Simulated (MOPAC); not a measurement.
**PM7 run of CH3ClSeSi (SMILES Cl[SiH]1C[Se]1)**

Aim: the vertical ionisation energy of CH3ClSeSi at PM7, from 2 runs. 

The calculation is run with MOPAC 23.2.5.

## 1. The molecule

CH3ClSeSi: 7 atoms, total charge 0, spin state singlet. SMILES: `Cl[SiH]1C[Se]1`. Geometry: optimised at PM7.

Bond lengths: Cl1–Si2 2.009 Å, Si2–C3 1.823 Å, Si2–Se4 2.182 Å, C3–Se4 1.978 Å, Si2–H5 1.454 Å, C3–H6 1.098 Å, C3–H7 1.096 Å. Some angles: Cl1–Si2–C3 118.2°, Cl1–Si2–Se4 121.6°, C3–Si2–Se4 58.4°, Si2–C3–Se4 69.9°, Si2–Se4–C3 51.7°, Cl1–Si2–H5 111.2°, C3–Si2–H5 118.0°, Se4–Si2–H5 120.2°, Si2–C3–H6 119.7°, Si2–C3–H7 121.4°.

## 2. Vibrational wavenumbers at PM7

Contents of ch3clsesi.mop:

```
PM7 FORCE THERMO(298,398,100) AUX(PRECISION=6) T=10M THREADS=1
CH3ClSeSi

Cl 0.879569 1 -1.738329 1 -1.593161 1
Si 0.037855 1 -0.877357 1 0.014964 1
C -0.159508 1 0.934693 1 0.015828 1
Se 1.186910 1 0.398270 1 1.362123 1
H -1.057445 1 -1.682913 1 0.529057 1
H 0.201629 1 1.521711 1 -0.838767 1
H -1.074742 1 1.409330 1 0.386408 1
```

On the command line:

```console
$ mopac ch3clsesi.mop
```

ch3clsesi.out:

```text
MOPAC v23.2.5
PM7 CALCULATION RESULTS
[...]
           Empirical Formula: C H3 Cl Si Se  =     7 atoms
      MOLECULAR POINT GROUP   :   C1
[...]
 DIPOLE           X         Y         Z       TOTAL
 POINT-CHG.     2.863     0.107    -0.826     2.982
 HYBRID        -0.685     0.655     0.389     1.025
 SUM            2.178     0.762    -0.437     2.348
          GRADIENT NORM =   0.04001
[...]
          ZERO POINT ENERGY      22.173 KCAL/MOL
[...]
 FREQUENCY           132.29         Si2 -- C 3         +25.7% (210.6%)      2.8%
[...]
 FREQUENCY           201.30         Si2 -- C 3         +26.6% (259.2%)      1.7%
[...]
 FREQUENCY          1288.84         C 3 -- H 6         +45.6% ( 61.0%)      2.2%
[...]
 FREQUENCY          2314.02         Si2 -- H 5         +99.4% (100.0%)    100.0%
[...]
 FREQUENCY          2643.30         C 3 -- H 6         +53.2% ( 75.5%)     98.1%
[...]
 FREQUENCY          2717.16         C 3 -- H 7         +54.0% ( 72.2%)     97.3%
[...]
   TEMP. (K)   PARTITION FUNCTION   H.O.F.    ENTHALPY  HEAT CAPACITY ENTROPY
                                   KCAL/MOL   CAL/MOLE    CAL/K/MOL  CAL/K/MOL
 298.00  VIB.     0.5459D+01                  1558.7799    11.8671     8.6037
         ROT.     0.2407D+06                   888.2803     2.9808    27.6046
         INT.     0.1314D+07                  2447.0602    14.8479    36.2083
         TRA.     0.1912D+28                  1480.4672     4.9680    41.0705
         TOT.                      -66.786    3927.5273    19.8159    77.2788
 298.00  VIB.     0.5459D+01                  1558.7799    11.8671     8.6037
         ROT.     0.2407D+06                   888.2803     2.9808    27.6046
[...]
           FORCE CONSTANT IN CARTESIAN COORDINATES (Millidynes/A)
    ATOM   CHEMICAL       X               Y               Z
   NUMBER   SYMBOL  FORCE CONSTANT  FORCE CONSTANT  FORCE CONSTANT
      1      Cl        3.305158        0.173276        0.146007
      2      Si        4.877907        4.394830        3.342712
      3       C        4.665975        5.697805        3.386439
      4      Se        1.080768        0.946981        3.630306
      5       H        0.663812        1.739252        1.175752
      6       H        1.470166        3.082294        0.488286
      7       H        2.779097        0.704497        1.570912
[...]
 * JOB ENDED NORMALLY *
[...]
```

Run time: 0.26 s. Hardware: 1 thread of Arm Neoverse N1, shared host.

## 3. The doublet cation: the energy at PM7

Contents of run.mop:

```
PM7 CHARGE=1 1SCF UHF DISP DOUBLET AUX(PRECISION=6) T=10M THREADS=1
CH3ClSeSi charge 1

Cl 0.879569 1 -1.738329 1 -1.593161 1
Si 0.037855 1 -0.877357 1 0.014964 1
C -0.159508 1 0.934693 1 0.015828 1
Se 1.186910 1 0.398270 1 1.362123 1
H -1.057445 1 -1.682913 1 0.529057 1
H 0.201629 1 1.521711 1 -0.838767 1
H -1.074742 1 1.409330 1 0.386408 1
```

On the command line:

```console
$ mopac run.mop
```

run.out, cut to the lines that bear on the results:

```text
MOPAC v23.2.5
PM7 CALCULATION RESULTS
[...]
           Empirical Formula: C H3 Cl Si Se  =     7 atoms
      MOLECULAR POINT GROUP   :   C1
[...]
     SCF FIELD WAS ACHIEVED
[...]
                              SUM =        130.19410 KCAL/MOL = FINAL HEAT OF FORMATION
          TOTAL ENERGY            =       -684.76764 EV
          ELECTRONIC ENERGY       =      -1801.40986 EV
          CORE-CORE REPULSION     =       1116.64222 EV
          COSMO AREA              =        129.39 SQUARE ANGSTROMS
          COSMO VOLUME            =        123.11 CUBIC ANGSTROMS
          IONIZATION POTENTIAL    =         13.984171 EV
          ALPHA SOMO LUMO (EV)    =        -13.984 -6.256
          BETA  SOMO LUMO (EV)    =        -14.581 -8.373
          NO. OF ALPHA ELECTRONS  =         12
          NO. OF BETA  ELECTRONS  =         11
          MOLECULAR WEIGHT        =        157.5332         POINT GROUP:  C1
[...]
                             CARTESIAN COORDINATES
   1   Cl        0.879569000    -1.738329000    -1.593161000
   2   Si        0.037855000    -0.877357000     0.014964000
   3    C       -0.159508000     0.934693000     0.015828000
   4   Se        1.186910000     0.398270000     1.362123000
   5    H       -1.057445000    -1.682913000     0.529057000
   6    H        0.201629000     1.521711000    -0.838767000
   7    H       -1.074742000     1.409330000     0.386408000
           Empirical Formula: C H3 Cl Si Se  =     7 atoms
      MOLECULAR POINT GROUP   :   C1
[...]
              NET ATOMIC CHARGES AND DIPOLE CONTRIBUTIONS
  ATOM NO.   TYPE          CHARGE      No. of ELECS.   s-Pop       p-Pop       d-Pop
    1         Cl          -0.070072        7.0701     1.98067     5.08718     0.00222
    2         Si           0.120020        3.8800     0.81013     2.86814     0.20171
    3          C          -0.596810        4.5968     1.08546     3.51135
    4         Se           0.973940        5.0261     1.95059     3.07547
    5          H           0.110858        0.8891     0.88914
    6          H           0.231618        0.7684     0.76838
    7          H           0.230446        0.7696     0.76955
 DIPOLE           X         Y         Z       TOTAL
 POINT-CHG.     0.484     2.911     5.070     5.866
 HYBRID        -0.090     0.306    -0.858     0.916
 SUM            0.394     3.217     4.211     5.314
[...]
                    (S**2)  =    0.751380
[...]
 * JOB ENDED NORMALLY *
[...]
```

Run time: 0.04 s. Hardware: 1 thread of Arm Neoverse N1, shared host.

## 4. What came out

Level: PM7.

| quantity | value |
| --- | --- |
| run 2, PM7: heat of formation | -66.8 kcal/mol |
| run 2, PM7: lowest harmonic wavenumber | 132 cm⁻¹ |
| run 2, PM7: highest harmonic wavenumber | 2717 cm⁻¹ |
| run 2, PM7: zero-point energy | 92.8 kJ/mol |
| doublet cation: total energy | -25.16475 Eh |
| doublet cation: HOMO energy (over α and β) | -13.98 eV |
| doublet cation: LUMO energy (over α and β) | -8.37 eV |
| doublet cation: dispersion energy | -0.63 kJ/mol |
| doublet cation: heat of formation | 130.2 kcal/mol |
| doublet cation: ⟨S²⟩ | 0.751 |
| vertical ionisation energy (to the doublet cation) | 8.542 eV |

Removing an electron at fixed nuclei costs 8.54 eV (824 kJ/mol). All 15 modes (run 2, PM7) are real, so the shape is a minimum at this level.
